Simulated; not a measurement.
A first try at a test of scalar relativity of AsO (charge -1), using the program, Python API.

The script, `x2c_aso.py`:
```python
"""Scalar relativity in AsO(-)."""

import dft as az
import numpy as np


def main() -> None:
    geometry_ang = [
        ("As", (0.0, 0.0, 0.0)),
        ("O", (0.0, 0.0, 1.875)),
    ]
    geometry = az.Crystal.molecule()
    for symbol, xyz in geometry_ang:
        geometry = geometry.atom(symbol, xyz)

    setup = (
        geometry.calculation()
        .functional("PBE", dispersion="d4")
        .charge(-1)  # electrons removed from the neutral system
        .spin("collinear", total=2)
        .forces()  # eV per angstrom
    )
    # a set contracted for a scalar-relativistic Hamiltonian goes with the relativistic run
    sets = {"none": "cc-pVTZ", "scalar": "cc-pVTZ-DK"}
    found = {kind: setup.basis(gaussian=basis).pseudopotentials(relativity=kind).report for kind, basis in sets.items()}
    for kind, each in found.items():
        dipole = 4.803205 * np.linalg.norm(each["charge_distribution"]["dipole_moment_e_ang"])
        print(f"{kind:7s} E = {each['free_energy_ev']:.4f} eV  dipole {dipole:.3f} D  largest force component {np.abs(each['forces_ev_ang']).max():.4f} eV/A")
    print(f"relativity lowers the total energy by {found['none']['free_energy_ev'] - found['scalar']['free_energy_ev']:.3f} eV")


if __name__ == "__main__":
    main()
```

Running `python x2c_aso.py` prints:
```text
Traceback (most recent call last):
  File "x2c_aso.py", line 33, in <module>
    main()
    ~~~~^^
  File "x2c_aso.py", line 25, in main
    found = {kind: setup.basis(gaussian=basis).pseudopotentials(relativity=kind).report for kind, basis in sets.items()}
                   ^^^^^^^^^^^^^^^^^^^^^^^^^^^^^^^^^^^^^^^^^^^^^^^^^^^^^^^^^^^^^^^^^^^^
AttributeError: 'Calculation' object has no attribute 'report'
```

Find the fault and give the corrected script.

The fault: the calculation is never run. The correction:

```diff
--- before
+++ after
@@ -24,3 +24,3 @@
     sets = {"none": "cc-pVTZ", "scalar": "cc-pVTZ-DK"}
-    found = {kind: setup.basis(gaussian=basis).pseudopotentials(relativity=kind).report for kind, basis in sets.items()}
+    found = {kind: setup.basis(gaussian=basis).pseudopotentials(relativity=kind).run().report for kind, basis in sets.items()}
     for kind, each in found.items():
```

After the fix:

Running `python x2c_aso.py` prints:
```text
none    E = -62878.6753 eV  dipole 2.343 D  largest force component 3.1996 eV/A
scalar  E = -63557.7057 eV  dipole 2.409 D  largest force component 3.1441 eV/A
relativity lowers the total energy by 679.030 eV
```

Caveats:
- Total energies depend on the basis set; only differences at equal settings carry meaning.
- The geometry is a force-field or estimated start, not a minimum of this method. The basis set changes with the Hamiltonian (a set recontracted for scalar relativity), and most of the change in the total lies in the cores.
- The run takes the species as open-shell (spin multiplicity 3), which needn't be its ground state.
- An ion's dipole depends on the origin; the program takes it about the centre of nuclear charge.
- The spin state was assumed, and another may lie lower.
- Anions want diffuse functions, which this basis lacks.
- Hardware and time: 3.7 s on 1 thread of Arm Neoverse V1 (shared host), peak memory 0.19 GiB.
